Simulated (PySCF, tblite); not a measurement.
# C5H10GeO2: geometry, infrared bands and NMR shifts

Aim: predict the infrared bands and NMR shifts of C5H10GeO2 (`C=CC[C@@H]1C[O][GeH2][O]1`).

Programs: tblite 0.8.0 and PySCF 2.14.0, with density-fitted response routines of our own. Each step states its level of theory. These are calculated values for one molecule in the gas phase, unless marked as measured. Atoms count from 0, in the outputs and in this text.

## Step 1: Starting geometry

18 atoms, charge 0, multiplicity 1; geometry from: force field or distance geometry start.

Bonds of the start (Å): C0–C1 1.35, C1–C2 1.50, C2–C3 1.55, C3–C4 1.46, C4–O5 1.37, O5–Ge6 1.79, Ge6–O7 1.80, O7–C3 1.37, C0–H8 1.09, C0–H9 1.08, C1–H10 1.10, C2–H11 1.11, C2–H12 1.08, C3–H13 1.12, C4–H14 1.12, C4–H15 1.12, Ge6–H16 1.53, Ge6–H17 1.54.

## Step 2: Relaxing the molecule with GFN2-xTB

Job settings and geometry (Å):

```
{"job": {"kind": "relax", "xc": "GFN2-xTB", "basis": "xTB"}, "charge": 0, "multiplicity": 1}
C      2.655600     0.712200    -0.626200
C      1.708100     0.208000     0.189200
C      0.977600    -1.044200    -0.210100
C     -0.537400    -0.748100    -0.301700
C     -0.831500     0.301200    -1.269500
O     -2.044700     0.897500    -1.072100
Ge    -2.496700     0.431800     0.596100
O     -0.990300    -0.473400     0.962500
H      3.162300     1.614800    -0.277100
H      2.873200     0.252600    -1.575400
H      1.484600     0.672600     1.156200
H      1.083000    -1.795400     0.597800
H      1.288900    -1.425700    -1.172300
H     -0.975300    -1.715600    -0.648500
H     -0.054100     1.095000    -1.367400
H     -0.885600    -0.180100    -2.275900
H     -3.749000    -0.444200     0.494300
H     -2.677400     1.647400     1.523600
```

Command:

```console
$ OMP_NUM_THREADS=1 python probes_run.py task.json out
```

The driver reads the jobs from task.json and runs them one after another.

Standard output:

```text
step      E/eV     max force
  0    -703.32750    3.633
  1    -703.65032    1.478
  2    -703.71931    0.972
  3    -703.77452    0.496
  4    -703.80610    0.283
  5    -703.81853    0.262
  6    -703.83238    0.298
  7    -703.83954    0.259
  8    -703.84535    0.168
  9    -703.84812    0.140
 10    -703.84981    0.141
 11    -703.85138    0.125
 12    -703.85354    0.139
 13    -703.85587    0.115
 14    -703.85769    0.098
 15    -703.85895    0.093
 16    -703.86028    0.099
 17    -703.86214    0.116
 18    -703.86428    0.102
 19    -703.86613    0.100
 20    -703.86767    0.097
 21    -703.86934    0.110
 22    -703.87132    0.117
 23    -703.87320    0.110
 24    -703.87454    0.098
 25    -703.87551    0.075
 26    -703.87651    0.078
 27    -703.87769    0.090
 28    -703.87883    0.085
 29    -703.87971    0.068
 30    -703.88044    0.071
 31    -703.88116    0.067
 32    -703.88189    0.063
 33    -703.88257    0.059
 34    -703.88312    0.056
 35    -703.88356    0.052
 36    -703.88393    0.052
 37    -703.88429    0.048
 38    -703.88470    0.050
 39    -703.88517    0.058
 40    -703.88564    0.054
 41    -703.88606    0.049
 42    -703.88644    0.051
 43    -703.88684    0.051
 44    -703.88724    0.052
 45    -703.88761    0.044
 46    -703.88792    0.049
 47    -703.88822    0.051
 48    -703.88857    0.053
 49    -703.88902    0.070
 50    -703.88955    0.062
 51    -703.89009    0.071
 52    -703.89059    0.065
 53    -703.89103    0.050
 54    -703.89147    0.051
 55    -703.89196    0.057
 56    -703.89248    0.060
 57    -703.89297    0.049
 58    -703.89342    0.047
 59    -703.89377    0.044
 60    -703.89402    0.041
 61    -703.89425    0.039
 62    -703.89458    0.045
 63    -703.89506    0.049
 64    -703.89544    0.061
 65    -703.89588    0.058
 66    -703.89632    0.049
 67    -703.89678    0.043
 68    -703.89717    0.041
 69    -703.89750    0.048
 70    -703.89785    0.044
 71    -703.89831    0.047
 72    -703.89879    0.038
 73    -703.89912    0.035
 74    -703.89933    0.030
 75    -703.89950    0.028
 76    -703.89968    0.032
 77    -703.89983    0.029
 78    -703.89995    0.035
 79    -703.90005    0.028
 80    -703.90019    0.023
 81    -703.90027    0.017
 82    -703.90035    0.020
 83    -703.90039    0.018
 84    -703.90041    0.012
 85    -703.90043    0.010
```

The steps of the relaxation: (not every step is listed)

```
step  energy from step 0 (eV)  largest force (eV/Å)
   0                   0.0000                3.6331
   1                  -0.3228                1.4776
   2                  -0.3918                0.9720
   3                  -0.4470                0.4965
   4                  -0.4786                0.2834
   5                  -0.4910                0.2617
   6                  -0.5049                0.2983
   7                  -0.5120                0.2589
   8                  -0.5179                0.1681
  15                  -0.5315                0.0932
  22                  -0.5438                0.1172
  29                  -0.5522                0.0679
  36                  -0.5564                0.0517
  43                  -0.5593                0.0513
  50                  -0.5620                0.0621
  57                  -0.5655                0.0486
  64                  -0.5679                0.0614
  71                  -0.5708                0.0469
  78                  -0.5725                0.0348
  80                  -0.5727                0.0226
  81                  -0.5728                0.0175
  82                  -0.5729                0.0197
  83                  -0.5729                0.0177
  84                  -0.5729                0.0120
  85                  -0.5729                0.0103
```

Close pairs (by a distance rule), those that changed most:

```
   bond  before (Å)  after (Å)  change (Å)
  C3–C4       1.457      1.545      +0.088
  C3–O7       1.371      1.417      +0.046
  C4–O5       1.366      1.412      +0.045
 Ge6–O7       1.795      1.763      -0.032
Ge6–H17       1.540      1.508      -0.032
Ge6–H16       1.532      1.502      -0.029
  C0–C1       1.348      1.319      -0.028
 C4–H15       1.117      1.092      -0.025
```

The final coordinates are the input of the step that follows.

## Step 3: Harmonic vibrations with GFN2-xTB

Job settings and geometry (Å):

```
{"job": {"kind": "ir", "xc": "GFN2-xTB", "basis": "xTB"}, "charge": 0, "multiplicity": 1}
C      2.625986     0.832034    -0.400994
C      1.590333     0.250607     0.173832
C      0.988375    -1.044048    -0.269787
C     -0.531701    -0.952916    -0.444316
C     -0.929128     0.144653    -1.456972
O     -2.135217     0.759308    -1.057010
Ge    -2.403704     0.548790     0.679078
O     -1.142850    -0.677448     0.804016
H      3.033521     1.760189    -0.038326
H      3.119413     0.396056    -1.254863
H      1.112806     0.700820     1.035397
H      1.182416    -1.804649     0.491741
H      1.431028    -1.370987    -1.212434
H     -0.906656    -1.923684    -0.793988
H     -0.133802     0.895552    -1.507919
H     -1.082814    -0.282427    -2.450411
H     -3.792690     0.025916     0.911873
H     -2.034075     1.748552     1.514666
```

Standard output:

```text
mode    cm-1     km/mol
  1      18.1      0.47
  2      64.8      0.01
  3      82.1      0.88
  4     144.7     15.50
  5     222.7      0.89
  6     277.3      5.84
  7     345.9     32.79
  8     406.9     17.36
  9     451.5      1.20
 10     478.9     66.09
 11     529.0     85.68
 12     542.3     23.78
 13     582.0      2.48
 14     607.6     35.34
 15     652.6    115.59
 16     690.2     59.77
 17     803.5    205.37
 18     860.6     25.70
 19     886.6     13.25
 20     900.7      8.17
 21     938.9      7.07
 22    1003.8     11.37
 23    1023.3     16.52
 24    1048.4      3.29
 25    1059.5    137.00
 26    1091.0     64.76
 27    1150.4     19.56
 28    1192.7      7.07
 29    1201.3      6.77
 30    1258.0      3.74
 31    1284.2      4.23
 32    1298.8      8.57
 33    1318.4      3.05
 34    1336.0      2.38
 35    1416.1      1.38
 36    1449.9      3.65
 37    1480.6      1.40
 38    1719.3     10.88
 39    1906.2    215.25
 40    1954.7    468.83
 41    2880.1     61.39
 42    2919.3     45.02
 43    2957.4     18.96
 44    2960.2     43.76
 45    2983.9     35.60
 46    3048.3     30.26
 47    3095.8     26.17
 48    3125.2     44.41
```

Which atoms move in the most intense modes:

```
cm⁻¹  km/mol                        atoms
 479    66.1   O5 25 %, Ge6 14 %, O7 13 %
 529    85.7           H16 40 %, H17 39 %
 653   115.6  H17 23 %, H16 19 %, C3 15 %
 804   205.4           H16 49 %, H17 48 %
1060   137.0             C4 46 %, O5 31 %
1091    64.8             C3 45 %, C2 15 %
1906   215.2                     H17 92 %
1955   468.8                     H16 91 %
```

## Step 4: NMR shieldings: PBE0/pcSseg-1

The job, as its differences from that of step 3:

```diff
@@ -1,2 +1,2 @@
-{"job": {"kind": "ir", "xc": "GFN2-xTB", "basis": "xTB"}, "charge": 0, "multiplicity": 1}
+{"job": {"kind": "nmr", "xc": "PBE0", "basis": "pcSseg-1"}, "charge": 0, "multiplicity": 1}
 C      2.625986     0.832034    -0.400994
```

With the program's defaults for keys left out, this is: GIAO PBE0/pcSseg-1 NMR shielding, non-relativistic, gas phase.

Standard output:

```text
coarse grid: 68400 points
cycle   1  E = -2422.8613581823  dE =  4.998e-01  |g| = 1.286e+00  |ddm| = 3.908e+00
cycle   2  E = -2422.5401375692  dE =  3.212e-01  |g| = 1.838e+00  |ddm| = 2.094e+00
cycle   3  E = -2423.0657935353  dE = -5.257e-01  |g| = 2.232e-01  |ddm| = 1.509e+00
cycle   4  E = -2423.0738016655  dE = -8.008e-03  |g| = 7.266e-02  |ddm| = 1.910e-01
cycle   5  E = -2423.0745144568  dE = -7.128e-04  |g| = 8.780e-03  |ddm| = 5.987e-02
cycle   6  E = -2423.0745252300  dE = -1.077e-05  |g| = 3.539e-03  |ddm| = 9.813e-03
cycle   7  E = -2423.0745279161  dE = -2.686e-06  |g| = 1.220e-03  |ddm| = 3.569e-03
final grid: 145216 points
cycle   8  E = -2423.0745800256  dE =  5.928e-07  |g| = 2.106e-03  |ddm| = 3.178e-03
cycle   9  E = -2423.0745777632  dE =  2.262e-06  |g| = 3.789e-03  |ddm| = 4.455e-03
cycle  10  E = -2423.0745810377  dE = -3.274e-06  |g| = 9.780e-05  |ddm| = 2.872e-03
cycle  11  E = -2423.0745810397  dE = -1.997e-09  |g| = 2.445e-05  |ddm| = 1.036e-04
cycle  12  E = -2423.0745810398  dE = -9.959e-11  |g| = 7.881e-06  |ddm| = 2.222e-05
converged SCF energy = -2423.0745810398

GIAO shielding tensors (ppm)
atom      isotropic    diamagn.    paramagn.     s11        s22        s33       span
  0 C       62.213     253.225    -191.012    -53.712     82.353    157.998    211.709
  1 C       43.357     256.573    -213.217    -82.085     42.937    169.217    251.302
  2 C      143.884     247.806    -103.921    128.882    144.311    158.461     29.579
  3 C      109.944     245.800    -135.856     78.993     99.045    151.793     72.800
  4 C      115.606     247.771    -132.165     81.636    104.823    160.359     78.723
  5 O      303.879     401.993     -98.114    238.919    286.287    386.432    147.513
  6 Ge    1260.541    2757.301   -1496.760   1206.194   1215.591   1359.837    153.642
  7 O      286.504     403.262    -116.758    226.481    270.616    362.415    135.934
  8 H       26.222      29.725      -3.503     22.684     25.213     30.768      8.084
  9 H       26.312      30.552      -4.240     22.496     25.691     30.749      8.254
 10 H       25.369      33.438      -8.069     21.837     23.345     30.925      9.089
 11 H       28.567      30.131      -1.563     24.475     27.437     33.790      9.315
 12 H       29.811      32.071      -2.259     26.412     28.273     34.749      8.337
 13 H       27.361      31.234      -3.873     23.125     25.033     33.926     10.802
 14 H       27.718      31.935      -4.217     21.924     26.803     34.425     12.501
 15 H       27.591      30.139      -2.547     22.699     27.013     33.062     10.363
 16 H       26.021      28.095      -2.075     19.471     19.670     38.921     19.450
 17 H       26.026      28.923      -2.896     19.262     20.617     38.200     18.938
```

Wall time 90 s (1 thread of Arm Neoverse N1, shared host); peak memory 1 GiB.

Shifts follow as δ = σ(reference) − σ, with reference shieldings (ppm) from runs at the same level and on the same kind of geometry: 1H TMS 31.72, 13C TMS 186.9, 17O H2O 336.1, 73Ge GeMe4 1331. The references are single molecules in the gas phase, so shifts against H2O, NH3, PH3, H3PO4 or CFCl3 are not on the usual liquid scales and can be off by tens of ppm.

```csv
atoms,environment,σ (ppm),δ (ppm)
C1,alkene CH,43.4,143.6
C0,terminal =CH2 carbon,62.2,124.7
C3,sp3 CH bonded to O,109.9,77.0
C4,sp3 CH2 bonded to O,115.6,71.3
C2,allylic sp3 CH2,143.9,43.0
H10,hydrogen on an alkene CH,25.37,6.35
H16,"hydrogen on a germanium bonded to 2 O, in a 5-membered ring",26.02,5.70
H17,"hydrogen on a germanium bonded to 2 O, in a 5-membered ring",26.03,5.69
H8,hydrogen on a terminal =CH2 carbon,26.22,5.50
H9,hydrogen on a terminal =CH2 carbon,26.31,5.40
H13,hydrogen on an sp3 CH bonded to O,27.36,4.36
H15,hydrogen on an sp3 CH2 bonded to O,27.59,4.13
H14,hydrogen on an sp3 CH2 bonded to O,27.72,4.00
H11,hydrogen on an allylic sp3 CH2,28.57,3.15
H12,hydrogen on an allylic sp3 CH2,29.81,1.91
O7,"oxygen bonded to C, Ge, in a 5-membered ring",286.5,49.6
O5,"oxygen bonded to C, Ge, in a 5-membered ring",303.9,32.2
Ge6,"germanium bonded to 2 O, 2 H, in a 5-membered ring",1261,70
```

The run also stored atomic charges by several schemes (e):

| atoms | Mulliken | IAO | Hirshfeld | ESP fit |
| --- | --- | --- | --- | --- |
| C0 | -0.13 | -0.32 | -0.11 | -0.54 |
| C1 | -0.27 | -0.13 | -0.04 | 0.07 |
| C2 | -0.12 | -0.27 | -0.07 | -0.44 |
| C3 | 0.00 | 0.08 | 0.04 | 0.29 |
| C4 | 0.16 | -0.08 | -0.02 | 0.14 |
| O5 | -0.71 | -0.62 | -0.26 | -0.53 |
| Ge6 | 0.91 | 1.07 | 0.50 | 0.80 |
| O7 | -0.71 | -0.63 | -0.25 | -0.53 |

Mayer bond orders: C0–C1 1.97, C1–C2 1.01, C2–C3 1.03, C3–C4 0.99, C4–O5 0.89, O5–Ge6 0.85, Ge6–O7 0.83, O7–C3 0.88.

Ring of atoms C3, C4, O5, Ge6, O7: NICS(0) -8.6, NICS(1) -3.1, NICS(1)zz -6.1 ppm (means of both faces).

Orbitals, density, ELF and potential are computed afterwards from the orbital file.

Frontier orbitals at PBE0/pcSseg-1, with the share of their density that lies nearest to each atom:

| orbital | energy (eV) | lies on |
| --- | --- | --- |
| HOMO | -7.37 | C0, C1 about 24 % each; O5 19 % |
| LUMO | 0.23 | Ge6 23 %; H16, H17 about 16 % each; O5, O7 about 9 % each |

ELF in a plane through or near 7 of the atoms.

Ten even steps from '0' (0.00) to '9' (1.00):
```
0000000000000000000000000000
0000000000000000000000000000
0000000000000000001100000000
0000000000000000399950000000
0000000000000000799981000000
0000002310079500699971000000
0000003420399900189842110000
0000013555599801122327996000
0000013688137104514629999200
0000013577256114751159999100
0000012211686746653259996000
0000001001522932421015861000
0000000028996647810000000000
0000000059994089970000000000
0000000039981099981000000000
0000000000200048830000000000
0000000000000001000000000000
0000000000000000000000000000
0000000000000000000000000000
0000000000000000000000000000
```
The map spans 13.0 Å across and 9.9 Å up, centred on the molecule. Atoms in the plane (x, y in Å): C1 (-1.5, 0.6), C2 (-1.0, -0.7), C3 (0.5, -0.9), H10 (-0.9, 1.4), H12 (-1.5, -1.5), H13 (0.9, -1.9), H16 (3.9, 0.5).

On the surface of density 0.002 e/bohr³ the electrostatic potential runs from -1.46 V near O5 to 1.61 V near Ge6.

## Step 5: Summary of results

| quantity | value |
| --- | --- |
| strongest single infrared mode (GFN2-xTB) | 1955 cm⁻¹, 469 km/mol |
| zero-point energy (GFN2-xTB) | 85.3 kcal/mol |
| 13C shifts against TMS (PBE0/pcSseg-1) | 143.6, 124.7, 77.0, 71.3, 43.0 ppm |
| 1H shifts against TMS (PBE0/pcSseg-1) | 6.35, 5.70, 5.69, 5.50, 5.40, 4.36, 4.13, 4.00, 3.15, 1.91 ppm |
| 17O shifts against H2O (PBE0/pcSseg-1) | 49.6, 32.2 ppm |
| 73Ge shifts against GeMe4 (PBE0/pcSseg-1) | 70 ppm |
| surface potential, least and greatest | -1.46 V and 1.61 V |

Over 85 steps the energy fell by 0.573 eV; of the close pairs, C3–C4 changed most, 1.457 to 1.545 Å. No mode is imaginary among the 48: a minimum at this level. The strongest single mode, at 1955 cm⁻¹, moves mainly H16. GFN2-xTB is a fitted tight-binding method: band positions and strengths are rough. Its intensities can rank the bands wrongly. The most deshielded carbon is C1 (alkene CH), at 143.6 ppm: an sp2 carbon of a C=C bond. H10 (hydrogen on an alkene CH) lies farthest downfield among hydrogen, at 6.35 ppm; olefinic region. At PBE0/pcSseg-1: The widest tensor belongs to C1: span 251 ppm, with a paramagnetic part of -213 ppm. Spin-orbit coupling is left out, which matters for shieldings and couplings at and beside the heavy atoms.
